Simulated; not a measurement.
# MgNbO3: what a guessed cell relaxes into, part 3 of 3

Aim: relax a trial structure of MgNbO3 and see where it ends.

DFT PBE, scalar-relativistic, plane waves, PAW. Earlier steps stand in the parts before.

**4. Full relaxation**

The end of the coarse run is made exact in the group found at a tolerance of 0.06 Å and reduced to its primitive cell.

Contents of input.yaml:

```yaml
crystal:
  lattice:
    - [4.1712679933, 0.0, 0.0]
    - [-2.0856339966, 3.6124240482, 0.0]
    - [0.0, 0.0, 6.1370420759]
  atoms:
    - { symbol: Mg, position: [0.0, 0.0, 0.5] }
    - { symbol: Nb, position: [0.0, 0.0, 0.0] }
    - { symbol: O, position: [0.5, 0.0, 0.0] }
    - { symbol: O, position: [0.0, 0.5, 0.0] }
    - { symbol: O, position: [0.5, 0.5, 0.0] }
basis:
  ecutwfc: 420
kpoints:
  mp_grid: { grid: [12, 12, 6] }
hamiltonian:
  xc: pbe
scf:
  occupations: { method: gaussian, width: 0.1 }
output:
  forces: true
  stress: true
  eigenvalues: true
  write_density: true
  write_potential: true
  elf: true
  volumetric_format: npy
relax:
  adjacent_minimum: "off"
  f_tol: 0.01
  max_steps: 80
  cell: { stress_tol: 0.05 }
```

Started as:

```bash
$ dft run input.yaml --threads 1 --pin off --max-ram 2560MiB --backend cpu --events-out ev --progress --plain --runs-dir out
```

Standard output:

```text
Warning: RAYON_NUM_THREADS=1 ignored (pool sized by the plan → 1); use --threads N
Engine: dft, x86_64-unknown-linux-gnu
Pseudopotentials: kind: paw
Pseudopotential: Mg, paw, valence charge 10, recommended cutoff 420 eV (normal), Mg.paw
Pseudopotential: Nb, paw, valence charge 13, recommended cutoff 420 eV (normal), Nb.paw
Pseudopotential: O, paw, valence charge 6, recommended cutoff 420 eV (normal), O.paw
Functional definition: PBE
  parameter kappa = 0.804
  parameter beta = 0.06672455060314922
  exchange = pbe_x(kappa = kappa, mu = beta*pi^2/3)
  correlation = pbe_c(beta = beta)
Crystal: 5 atoms, lattice volume = 92.475 Å³
Basis set: ecut = 420 eV, 1779 PW (Γ), exchange–correlation on 60×60×90 points (8 copies of the dense FFT grid, shifted against one another)
Bands: 26, of which v1, the nominal top of the filled ones, is band 21 counted from 1 (20 counted from 0)
Symmetry: 24 space group operations
Space group: P6/mmm (ITA 191), of the structure as read, at distance tolerance 4.5e-5 Å
k-points: 76 of 864
Non-local potential: Mg, projectors of the file, l = 0: 3, l = 1: 2, l = 2: 1
Non-local potential: Nb, projectors of the file, l = 0: 3, l = 1: 2, l = 2: 2, l = 3: 1
Non-local potential: O, projectors of the file, l = 0: 2, l = 1: 2, l = 2: 1
PAW form: soft (Blöchl's): semilocal exchange-correlation on the pseudo side does not see the compensation charge
PAW one-centre angular grid: Mg, 110 points (default); XC on 64 Gauss nodes
PAW one-centre angular grid: Nb, 590 points (default); XC on 64 Gauss nodes
PAW one-centre angular grid: O, 110 points (default); XC on 64 Gauss nodes
Initial density: superposition of atomic densities (neutral atoms: chi_scale 0, normalization atom), corrected by the library's trained network
Initial wavefunctions: pseudopotential atomic-orbital guess
Functional: x = pbe(κ = 0.804, μ = 0.2195149727645171), c = pbe(β = 0.06672455060314922)
SCF iter   1: F=—  HF=-8173.341378 eV  |F-HF|=—  |Δ(HF+E_count)|=         —  Δρ=2.13e-2  dr2=5.54e-1  ethr=1.77e-3  ⟨swp⟩=5.5  Hψ=8789  notcnv=0
preconditioner: auto → LDOS  [metal: Δε(μ)=0.006 eV  Ē_g=8.317 eV  σ=0.100 eV  W_gap=0.04  n_scr=22 (ndim 8)  ℏωp=18.8 eV  f_vac=0.081  D(μ)=2.89/eV (n_scr^D=22)  β→1.0]
SCF iter   2: F=—  HF=-8173.284857 eV  |F-HF|=—  |Δ(HF+E_count)|=   5.65e-2  Δρ=1.22e-2  dr2=1.32e-1  ethr=1.35e-3  ⟨swp⟩=2.1  Hψ=3023  notcnv=0  defer=42
SCF iter   3: F=—  HF=-8173.276015 eV  |F-HF|=—  |Δ(HF+E_count)|=   8.84e-3  Δρ=1.96e-3  dr2=4.36e-3  ethr=3.21e-4  ⟨swp⟩=2.1  Hψ=2998  notcnv=0  defer=42
SCF iter   4: F=—  HF=-8173.275852 eV  |F-HF|=—  |Δ(HF+E_count)|=   1.63e-4  Δρ=2.86e-4  dr2=1.09e-4  ethr=1.06e-5  ⟨swp⟩=1.9  Hψ=2251  notcnv=0  defer=42
SCF iter   5: F=—  HF=-8173.275879 eV  |F-HF|=—  |Δ(HF+E_count)|=   2.75e-5  Δρ=6.75e-5  dr2=3.18e-6  ethr=2.67e-7  ⟨swp⟩=2.0  Hψ=2953  notcnv=0  defer=42
SCF iter   6: F=—  HF=-8173.275873 eV  |F-HF|=—  |Δ(HF+E_count)|=   6.11e-6  Δρ=2.91e-5  dr2=1.08e-6  ethr=7.75e-9  ⟨swp⟩=2.0  Hψ=3384  notcnv=0  defer=41
SCF iter   7: F=-8173.275873 eV  HF=-8173.275873 eV  |F-HF|=4.40e-8  |Δ(HF+E_count)|=   3.36e-8  Δρ=8.39e-6  dr2=5.98e-8  ethr=2.44e-10  ⟨swp⟩=9.3  Hψ=12850  notcnv=0
SCF 1 converged in 7 iterations: F = -8173.275873 eV  dr2 = 5.98e-8
relax step   1: F+E_penalty+E_count = -8173.27587338 eV  Δ(F+E_penalty+E_count) = +0.000e0 eV  max|allowed force component| = 4.736e-30 eV/Å  Δτ_max = 0.0000 Å  P = +0.212 GPa  Ω = 92.475 Å³  (7 SCF iters, dr2 threshold 1.00e-7 eV, accepted)
Crystal: 5 atoms, lattice volume = 92.044 Å³
Initial density: handed on by an earlier stage of this run
Initial wavefunctions: those handed on with the density
iter 1 solved again at ethr=5.71e-6 eV; its pass at ethr=3.10e-3 eV (dr2=2.34e-3 eV) is discarded
SCF iter   1: F=—  HF=-8173.280412 eV  |F-HF|=—  |Δ(HF+E_count)|=         —  Δρ=1.29e-3  dr2=2.34e-3  ethr=5.71e-6  ⟨swp⟩=1.8  Hψ=10687  notcnv=0
preconditioner: auto → LDOS  [metal: Δε(μ)=0.038 eV  Ē_g=8.797 eV  σ=0.100 eV  W_gap=0.21  n_scr=22 (ndim 8)  ℏωp=19.2 eV  f_vac=0.114  D(μ)=2.93/eV (n_scr^D=22)  β→1.0]
SCF iter   2: F=—  HF=-8173.280145 eV  |F-HF|=—  |Δ(HF+E_count)|=   2.67e-4  Δρ=7.30e-4  dr2=5.11e-4  ethr=5.70e-6  ⟨swp⟩=2.1  Hψ=2629  notcnv=0
SCF iter   3: F=—  HF=-8173.280113 eV  |F-HF|=—  |Δ(HF+E_count)|=   3.15e-5  Δρ=1.78e-4  dr2=3.63e-5  ethr=1.25e-6  ⟨swp⟩=2.1  Hψ=2701  notcnv=0
SCF iter   4: F=—  HF=-8173.280110 eV  |F-HF|=—  |Δ(HF+E_count)|=   2.95e-6  Δρ=2.50e-5  dr2=8.56e-7  ethr=8.86e-8  ⟨swp⟩=2.0  Hψ=2595  notcnv=0
SCF iter   5: F=-8173.280110 eV  HF=-8173.280110 eV  |F-HF|=1.24e-8  |Δ(HF+E_count)|=   8.43e-8  Δρ=5.16e-6  dr2=3.56e-8  ethr=1.22e-9  ⟨swp⟩=9.1  Hψ=13631  notcnv=0
SCF 2 converged in 5 iterations: F = -8173.280110 eV  dr2 = 3.56e-8
relax step   2: F+E_penalty+E_count = -8173.28011026 eV  Δ(F+E_penalty+E_count) = -4.237e-3 eV  max|allowed force component| = 1.136e-28 eV/Å  Δτ_max = 0.0000 Å  P = +0.084 GPa  Ω = 92.044 Å³  energy of the carried Pulay correction = +1.206e-3 eV  (5 SCF iters, dr2 threshold 5.00e-7 eV, accepted)
Crystal: 5 atoms, lattice volume = 91.831 Å³
Basis set: ecut = 420 eV, 1767 PW (Γ), exchange–correlation on 60×60×90 points (8 copies of the dense FFT grid, shifted against one another)
iter 1 solved again at ethr=1.80e-6 eV; its pass at ethr=3.10e-3 eV (dr2=7.36e-4 eV) is discarded
SCF iter   1: F=—  HF=-8173.281203 eV  |F-HF|=—  |Δ(HF+E_count)|=         —  Δρ=7.05e-4  dr2=6.91e-4  ethr=1.80e-6  ⟨swp⟩=2.9  Hψ=10404  notcnv=0
preconditioner: auto → LDOS  [metal: Δε(μ)=0.034 eV  Ē_g=8.778 eV  σ=0.100 eV  W_gap=0.19  n_scr=22 (ndim 8)  ℏωp=19.2 eV  f_vac=0.117  D(μ)=2.93/eV (n_scr^D=22)  β→1.0]
SCF iter   2: F=—  HF=-8173.281125 eV  |F-HF|=—  |Δ(HF+E_count)|=   7.83e-5  Δρ=4.10e-4  dr2=1.59e-4  ethr=1.69e-6  ⟨swp⟩=2.0  Hψ=2634  notcnv=0
SCF iter   3: F=—  HF=-8173.281117 eV  |F-HF|=—  |Δ(HF+E_count)|=   7.45e-6  Δρ=1.03e-4  dr2=1.15e-5  ethr=3.87e-7  ⟨swp⟩=2.1  Hψ=2758  notcnv=0
SCF iter   4: F=—  HF=-8173.281117 eV  |F-HF|=—  |Δ(HF+E_count)|=   7.68e-7  Δρ=1.30e-5  dr2=2.45e-7  ethr=2.80e-8  ⟨swp⟩=2.0  Hψ=2648  notcnv=0
SCF iter   5: F=-8173.281117 eV  HF=-8173.281117 eV  |F-HF|=5.33e-9  |Δ(HF+E_count)|=   2.00e-8  Δρ=3.18e-6  dr2=1.30e-8  ethr=4.03e-10  ⟨swp⟩=8.9  Hψ=12867  notcnv=0
SCF 3 converged in 5 iterations: F = -8173.281117 eV  dr2 = 1.30e-8
relax step   3: F+E_penalty+E_count = -8173.28111658 eV  Δ(F+E_penalty+E_count) = -1.006e-3 eV  max|allowed force component| = 1.094e-29 eV/Å  Δτ_max = 0.0000 Å  P = +0.002 GPa  Ω = 91.831 Å³  energy of the carried Pulay correction = +1.809e-3 eV  (5 SCF iters, dr2 threshold 1.65e-7 eV, accepted)
Initial wavefunctions: pseudopotential atomic-orbital guess (no wavefunctions were taken with the density)
iter 1 solved again at ethr=9.58e-9 eV; its pass at ethr=3.10e-3 eV (dr2=3.93e-6 eV) is discarded
SCF iter   1: F=—  HF=-8173.279542 eV  |F-HF|=—  |Δ(HF+E_count)|=         —  Δρ=7.45e-5  dr2=7.73e-7  ethr=9.58e-9  ⟨swp⟩=4.0  Hψ=15240  notcnv=0
preconditioner: auto → LDOS  [metal: Δε(μ)=0.035 eV  Ē_g=8.780 eV  σ=0.100 eV  W_gap=0.19  n_scr=22 (ndim 8)  ℏωp=19.2 eV  f_vac=0.118  D(μ)=2.94/eV (n_scr^D=22)  β→1.0]
SCF iter   2: F=—  HF=-8173.279548 eV  |F-HF|=—  |Δ(HF+E_count)|=   6.19e-6  Δρ=2.33e-5  dr2=4.19e-7  ethr=1.88e-9  ⟨swp⟩=2.0  Hψ=2940  notcnv=0
SCF iter   3: F=—  HF=-8173.279548 eV  |F-HF|=—  |Δ(HF+E_count)|=   4.61e-8  Δρ=3.63e-6  dr2=6.99e-9  ethr=1.02e-9  ⟨swp⟩=2.1  Hψ=2540  notcnv=0
SCF iter   4: F=—  HF=-8173.279548 eV  |F-HF|=—  |Δ(HF+E_count)|=   1.67e-9  Δρ=1.16e-6  dr2=1.67e-9  ethr=1.70e-11  ⟨swp⟩=2.0  Hψ=3080  notcnv=0
SCF iter   5: F=—  HF=-8173.279548 eV  |F-HF|=—  |Δ(HF+E_count)|=  9.37e-11  Δρ=5.20e-7  dr2=2.44e-10  ethr=4.07e-12  ⟨swp⟩=1.3  Hψ=2008  notcnv=0
SCF iter   6: F=-8173.279548 eV  HF=-8173.279548 eV  |F-HF|=7.28e-12  |Δ(HF+E_count)|=  9.09e-12  Δρ=9.39e-8  dr2=9.13e-12  ethr=1.00e-12  ⟨swp⟩=5.4  Hψ=8262  notcnv=0
SCF 4 converged in 6 iterations: F = -8173.279548 eV  dr2 = 9.13e-12
relax step   4: F+E_penalty+E_count = -8173.27954837 eV  Δ(F+E_penalty+E_count) = +1.568e-3 eV  max|allowed force component| = 5.903e-30 eV/Å  Δτ_max = 0.0000 Å  P = -0.028 GPa  Ω = 91.831 Å³  stress off target by 6.66e-2 GPa  SCF on the basis re-selected at this cell (its energy is not comparable with the rows above)  (6 SCF iters)
basis re-selected at this cell: Δ(F+E_penalty+E_count) = +1.568e-3 eV, ΔP = -0.030 GPa vs the last step (what re-selecting the basis moved, of the pressure what is left beyond the Pulay correction that the steps carried, after the strain that the cell walked since its last selection, with what the two solves' SCF thresholds leave and, on support functions, any second-order correction that the steps lacked; it is no measure of the basis error at this ecutwfc). This SCF's stress stands 6.66e-2 GPa from its target on what of the cell is left free (relax.cell.stress_tol is 5.00e-2 GPa) and its largest allowed force component is 5.90e-30 eV/Å (relax.f_tol is 1.00e-2 eV/Å): not within both, so this SCF does not close the relaxation
Crystal: 5 atoms, lattice volume = 91.737 Å³
iter 1 solved again at ethr=9.34e-8 eV; its pass at ethr=3.10e-3 eV (dr2=3.83e-5 eV) is discarded
SCF iter   1: F=—  HF=-8173.279803 eV  |F-HF|=—  |Δ(HF+E_count)|=         —  Δρ=1.63e-4  dr2=3.92e-5  ethr=9.34e-8  ⟨swp⟩=2.9  Hψ=10307  notcnv=0
preconditioner: auto → LDOS  [metal: Δε(μ)=0.036 eV  Ē_g=8.780 eV  σ=0.100 eV  W_gap=0.20  n_scr=22 (ndim 8)  ℏωp=19.2 eV  f_vac=0.118  D(μ)=2.94/eV (n_scr^D=22)  β→1.0]
SCF iter   2: F=—  HF=-8173.279805 eV  |F-HF|=—  |Δ(HF+E_count)|=   1.34e-6  Δρ=7.63e-5  dr2=5.98e-6  ethr=9.34e-8  ⟨swp⟩=2.0  Hψ=2509  notcnv=0
SCF iter   3: F=—  HF=-8173.279805 eV  |F-HF|=—  |Δ(HF+E_count)|=   5.99e-7  Δρ=2.28e-5  dr2=5.45e-7  ethr=1.46e-8  ⟨swp⟩=2.2  Hψ=3071  notcnv=0
SCF iter   4: F=-8173.279805 eV  HF=-8173.279805 eV  |F-HF|=7.28e-12  |Δ(HF+E_count)|=   3.86e-8  Δρ=2.48e-6  dr2=9.93e-9  ethr=2.70e-11  ⟨swp⟩=6.5  Hψ=12621  notcnv=0
SCF 5 converged in 4 iterations: F = -8173.279805 eV  dr2 = 9.93e-9
relax step   5: F+E_penalty+E_count = -8173.27980539 eV  Δ(F+E_penalty+E_count) = -2.570e-4 eV  max|allowed force component| = 1.630e-30 eV/Å  Δτ_max = 0.0000 Å  P = +0.012 GPa  Ω = 91.737 Å³  energy of the carried Pulay correction = +2.405e-4 eV  (4 SCF iters, dr2 threshold 1.11e-8 eV, accepted)
iter 1 solved again at ethr=8.41e-9 eV; its pass at ethr=3.10e-3 eV (dr2=3.45e-6 eV) is discarded
SCF iter   1: F=—  HF=-8173.279554 eV  |F-HF|=—  |Δ(HF+E_count)|=         —  Δρ=9.00e-6  dr2=2.51e-8  ethr=8.41e-9  ⟨swp⟩=4.1  Hψ=15264  notcnv=0
preconditioner: auto → LDOS  [metal: Δε(μ)=0.037 eV  Ē_g=8.781 eV  σ=0.100 eV  W_gap=0.20  n_scr=22 (ndim 8)  ℏωp=19.2 eV  f_vac=0.119  D(μ)=2.94/eV (n_scr^D=22)  β→1.0]
SCF iter   2: F=—  HF=-8173.279559 eV  |F-HF|=—  |Δ(HF+E_count)|=   4.75e-6  Δρ=4.07e-6  dr2=1.51e-8  ethr=6.13e-11  ⟨swp⟩=2.0  Hψ=3508  notcnv=0
SCF iter   3: F=—  HF=-8173.279559 eV  |F-HF|=—  |Δ(HF+E_count)|=  9.90e-10  Δρ=7.03e-7  dr2=3.78e-10  ethr=3.68e-11  ⟨swp⟩=2.1  Hψ=2483  notcnv=0
SCF iter   4: F=—  HF=-8173.279559 eV  |F-HF|=—  |Δ(HF+E_count)|=  2.31e-10  Δρ=2.30e-7  dr2=6.07e-11  ethr=1.00e-12  ⟨swp⟩=6.5  Hψ=9759  notcnv=0
SCF iter   5: F=-8173.279559 eV  HF=-8173.279559 eV  |F-HF|=3.64e-12  |Δ(HF+E_count)|=  5.46e-12  Δρ=4.37e-8  dr2=1.79e-12  ethr=1.00e-12  ⟨swp⟩=5.0  Hψ=8199  notcnv=0
SCF 6 converged in 5 iterations: F = -8173.279559 eV  dr2 = 1.79e-12
relax step   6: F+E_penalty+E_count = -8173.27955895 eV  Δ(F+E_penalty+E_count) = +2.464e-4 eV  max|allowed force component| = 1.683e-30 eV/Å  Δτ_max = 0.0000 Å  P = +0.010 GPa  Ω = 91.737 Å³  stress off target by 1.40e-2 GPa  SCF on the basis re-selected at this cell (its energy is not comparable with the rows above)  (5 SCF iters)
basis re-selected at this cell: Δ(F+E_penalty+E_count) = +2.464e-4 eV, ΔP = -0.002 GPa vs the last step (what re-selecting the basis moved, of the pressure what is left beyond the Pulay correction that the steps carried, after the strain that the cell walked since its last selection, with what the two solves' SCF thresholds leave and, on support functions, any second-order correction that the steps lacked; it is no measure of the basis error at this ecutwfc). This SCF's stress stands 1.40e-2 GPa from its target on what of the cell is left free (relax.cell.stress_tol is 5.00e-2 GPa) and its largest allowed force component is 1.68e-30 eV/Å (relax.f_tol is 1.00e-2 eV/Å): within both
SCF converged after 5 iterations
Free energy (F): -8173.279559 eV
Harris-Foulkes:  -8173.279559 eV  (|F-HF|=3.64e-12)
Internal energy: -8173.264867 eV  (E = F + TS)
E sigma→0 (E₀):  -8173.272213 eV
Entropy (-TS):   -0.014692 eV (-2.938 meV/atom)
Fermi energy:    6.013882 eV
--- Per-component energies (eV) ---
  E_band       = -665.612075
  E_kinetic    = 981.896252
  E_local      = -5056.850324  (includes V_loc(G=0)·N_el)
  E_nonlocal   = 358.240884
  E_hartree    = 1908.197369
  E_xc         = -420.459104
  E_vxc        = -525.572322  (∫ρ·V_xc dr)
  E_paw        = -3836.833871  (= ΣΔE_a)
  E_vpaw       = -239.728297  (= ΣTr[D̂ρ^β])
  E_aug_tail   = 0.007039  (compensation charges beyond the density's cutoff)
  E_ewald      = -2107.463113
  E_smearing   = -0.014692  (= −TS)
  E_closure    = 0.000000  (closes the sum)
  Σ components = -8173.279559   (vs F -8173.279559, Δ=0.00e0)
--- Forces (eV/Å), atoms counted from 1 ---
  atom   1  Mg     0.00000000    -0.00000000     0.00000000
  atom   2  Nb     0.00000000     0.00000000     0.00000000
  atom   3  O      0.00000000    -0.00000000     0.00000000
  atom   4  O      0.00000000    -0.00000000     0.00000000
  atom   5  O      0.00000000    -0.00000000     0.00000000
  max |Σ_I F_I| component: 2.63e-30 eV/Å
--- Stress (GPa, compression-positive) ---
        0.013995      -0.000000       0.000000
       -0.000000       0.013995       0.000000
        0.000000       0.000000       0.000987
  P = ⅓ Tr σ = 0.0097 GPa (0.097 kbar)
--- Band table (eV; the first three rows and the last of 76) ---
  k-point 0: bands = ["-70.7338", "-50.4810", "-37.5224", "-37.5224", "-37.4397", "-26.6025", "-26.6025", "-26.3959", "-15.0506", "-11.6534", "-11.6534", "-1.7472", "0.4240", "0.5545", "0.5545", "2.1321", "3.5687", "3.5687", "4.4131", "5.7991", "5.7991", "6.9291", "6.9805", "6.9805", "8.2423", "8.2500"]
  k-point 1: bands = ["-70.7338", "-50.4810", "-37.5224", "-37.5224", "-37.4396", "-26.6025", "-26.6025", "-26.3961", "-15.0505", "-11.6534", "-11.6534", "-1.7469", "0.3407", "0.5547", "0.5547", "2.3903", "3.5671", "3.5671", "4.4129", "5.7887", "5.7887", "6.1783", "6.9799", "6.9799", "8.2506", "8.2506"]
  k-point 2: bands = ["-70.7338", "-50.4810", "-37.5224", "-37.5224", "-37.4395", "-26.6025", "-26.6025", "-26.3965", "-15.0503", "-11.6534", "-11.6534", "-1.7469", "0.2076", "0.5551", "0.5551", "3.0385", "3.5624", "3.5624", "4.4130", "5.0552", "5.7682", "5.7682", "6.9804", "6.9804", "8.2519", "8.2519"]
  k-point 75: bands = ["-70.7338", "-50.4784", "-37.5228", "-37.5228", "-37.4394", "-26.7019", "-26.7019", "-26.3905", "-13.0021", "-13.0021", "-11.5627", "-0.5377", "-0.5377", "-0.4483", "0.9648", "0.9648", "3.1903", "3.1903", "3.2714", "4.8186", "5.6539", "5.7206", "7.4434", "7.4434", "8.1959", "8.1959"]
--- Relaxed structure (4 steps of the walk, 4 accepted, 2 SCFs on fresh bases) ---
  F+E_penalty+E_count = -8173.27955895 eV   max|allowed force component| = 1.683e-30 eV/Å   (the final SCF, on the basis selected at the relaxed cell)
  cell:  # Å, volume = 91.7370 Å³
    - [4.18079980244027, -2.8933538568338755e-11, 0.0]
    - [-2.090399901195078, 3.620678837064703, 0.0]
    - [0.0, 0.0, 6.060314028360088]
  atoms:
    - { symbol: Mg, position: [-1.8765406756174218e-35, 5.553547958968081e-38, 0.5] }
    - { symbol: Nb, position: [2.670743954401735e-36, -3.354342976272009e-35, 0.0] }
    - { symbol: O, position: [0.5, -8.077935669463161e-28, 0.0] }
    - { symbol: O, position: [0.0, 0.5, 0.0] }
    - { symbol: O, position: [0.5, 0.5, 0.0] }
```

Run time: 56 s. Hardware: 1 thread of Intel Xeon Platinum 8488C (Sapphire Rapids), shared host; peak memory 0.52 GiB.

Relaxation path:

| step | energy from step 1 (eV/cell) | largest force component (eV/Å) | pressure (GPa) | volume (Å³) |
| --- | --- | --- | --- | --- |
| 1 | 0.0000 | 0.0000 | 0.21 | 92.48 |
| 2 | -0.0042 | 0.0000 | 0.08 | 92.04 |
| 3 | -0.0052 | 0.0000 | 0.00 | 91.83 |
| 4 | -0.0037 | 0.0000 | -0.03 | 91.83 |
| 5 | -0.0039 | 0.0000 | 0.01 | 91.74 |
| 6 | -0.0037 | 0.0000 | 0.01 | 91.74 |

Step 1 is the start. Steps 4, 6 each repeat the geometry before them on a plane-wave basis chosen anew, so the energy can jump there without any move.

|  | before | after | change |
| --- | --- | --- | --- |
| a (Å) | 4.171 | 4.181 | +0.2 % |
| b (Å) | 4.171 | 4.181 | +0.2 % |
| c (Å) | 6.137 | 6.060 | -1.3 % |
| volume (Å³/atom) | 18.50 | 18.35 | -0.8 % |
| shortest distance (Å) | 2.086 | 2.090 | +0.2 % |
| space group (0.01 Å) | P6/mmm | P6/mmm | same |

Forces and stress were held to the start's 24 operations: a distortion of lower symmetry was not tested.

Density in a lattice plane of the grid's cell (edges 4.18 and 6.06 Å, at 0.000 of the third edge), which holds Mg and Nb and O.

Ten even steps from '0' (0.02 e/Å³) to '9' (29.34 e/Å³):
```
1110000111000011
1000000000000000
0000000000000000
0000000000000000
0000000000000000
0000000000000000
0000000000000000
0000000000000000
5300000000000003
9610000000000016
5300000000000003
0000000000000000
0000000000000000
0000000000000000
0000000000000000
0000000000000000
0000000000000000
1000000000000000
1110000111000011
1110001222100011
```
Columns run along the first of these edges and rows up along the second, over one cell in 16 and 20 even steps from the bottom left corner. Atoms in the plane (fractional): Mg at (1.00, 0.50), Nb at (0.00, 0.00), O at (0.50, 0.00).

ELF in the same plane.

Values, 12 rows by 8 columns:
```
0.74 0.66 0.17 0.81 0.82 0.81 0.17 0.66
0.58 0.30 0.12 0.44 0.63 0.44 0.12 0.30
0.74 0.63 0.27 0.09 0.09 0.09 0.27 0.63
0.24 0.39 0.54 0.15 0.04 0.15 0.54 0.39
0.42 0.20 0.19 0.34 0.12 0.34 0.19 0.20
0.20 0.40 0.08 0.40 0.18 0.40 0.08 0.40
0.42 0.20 0.19 0.34 0.12 0.34 0.19 0.20
0.24 0.39 0.54 0.15 0.04 0.15 0.54 0.39
0.74 0.63 0.27 0.09 0.09 0.09 0.27 0.63
0.58 0.30 0.12 0.44 0.63 0.44 0.12 0.30
0.74 0.66 0.17 0.81 0.82 0.81 0.17 0.66
0.04 0.77 0.25 0.83 0.34 0.83 0.25 0.77
```
Columns run along the first of these edges and rows up along the second, over one cell in 8 and 12 even steps from the bottom left corner. Atoms in the plane (fractional): Mg at (1.00, 0.50), Nb at (0.00, 0.00), O at (0.50, 0.00).

Both are smooth fields of the valence electrons: close to the nuclei they are not physical.

Maxima of ELF outside the ion cores: 0.85 beside O, off the lines to its neighbours, 0.7 Å from O; 0.78 on the Mg–Nb line, 1.3 Å from Mg.

**5. Changed: ecutrho_ratio 6**

Contents of input.yaml:

```yaml
crystal:
  lattice:
    - [4.1807998024, 0.0, 0.0]
    - [-2.0903999012, 3.6206788371, 0.0]
    - [0.0, 0.0, 6.0603140284]
  atoms:
    - { symbol: Mg, position: [0.0, 0.0, 0.5] }
    - { symbol: Nb, position: [0.0, 0.0, 0.0] }
    - { symbol: O, position: [0.5, 0.0, 0.0] }
    - { symbol: O, position: [0.0, 0.5, 0.0] }
    - { symbol: O, position: [0.5, 0.5, 0.0] }
basis:
  ecutwfc: 420
  ecutrho_ratio: 6
kpoints:
  mp_grid: { grid: [12, 12, 6] }
hamiltonian:
  xc: pbe
scf:
  occupations: { method: gaussian, width: 0.1 }
output:
  forces: true
  eigenvalues: true
  stress: true
```

Started as:

```bash
$ dft run input.yaml --threads 1 --pin off --max-ram 2560MiB --backend cpu --events-out ev --progress --plain --runs-dir out
```

Standard output, shortened:

```text
Warning: RAYON_NUM_THREADS=1 ignored (pool sized by the plan → 1); use --threads N
[...]
Pseudopotentials: kind: paw
Pseudopotential: Mg, paw, valence charge 10, recommended cutoff 420 eV (normal), Mg.paw
Pseudopotential: Nb, paw, valence charge 13, recommended cutoff 420 eV (normal), Nb.paw
Pseudopotential: O, paw, valence charge 6, recommended cutoff 420 eV (normal), O.paw
Functional definition: PBE
[...]
Crystal: 5 atoms, lattice volume = 91.737 Å³
[...]
  atom   2  Nb     0.00000000    -0.00000000     0.00000000
  atom   3  O      0.00000000     0.00000000     0.00000000
  atom   4  O      0.00000000     0.00000000     0.00000000
  atom   5  O      0.00000000    -0.00000000     0.00000000
[...]
--- Stress (GPa, compression-positive) ---
        0.013879       0.000000       0.000000
       -0.000000       0.013879       0.000000
        0.000000       0.000000       0.001196
  P = ⅓ Tr σ = 0.0097 GPa (0.097 kbar)
--- Band table (eV; the first three rows and the last of 76) ---
[... band rows left out ...]
[...]
```

It took 7.9 s on 1 thread of Intel Xeon Platinum 8488C (Sapphire Rapids), shared host; peak memory 0.53 GiB.

```
    run     ending  energy change  pressure (GPa)  gap (eV)  force (eV/Å)  cycles   time
 step 4  converged              0             0.0      0.00          0.00       -   56 s
variant  converged   0.0 meV/atom             0.0      0.00          0.00       7  7.9 s
```

Changing the numerical grids hardly moves the energy: 0.0 meV/atom.

**6. Summary of results**

The summary covers parts 1 to 3. Changes of volume or cell count from the first structure of part 1.

| quantity | value |
| --- | --- |
| symmetry at the end (tolerance 0.05 Å) | space group P6/mmm (No. 191) |
| conventional cell | a = 4.181 Å, b = 4.181 Å, c = 6.060 Å, α = 90.00°, β = 90.00°, γ = 120.00° |
| volume | 18.35 Å³/atom |
| energy over the elements (uncorrected; H, N, O, F and Cl as molecules) | -0.46 eV/atom |
| gap on the mesh | none (metal) |

The symmetry goes from space group P6mm (No. 183) to space group P6/mmm (No. 191), and the volume per atom grows by 36.0 % from the first guess. It lies below the elements, which doesn't yet make it stable: competing phases were not computed in this session. No finished test with a distortion of lower symmetry is shown, so the end may be a saddle point. Other magnetic orders were not searched.
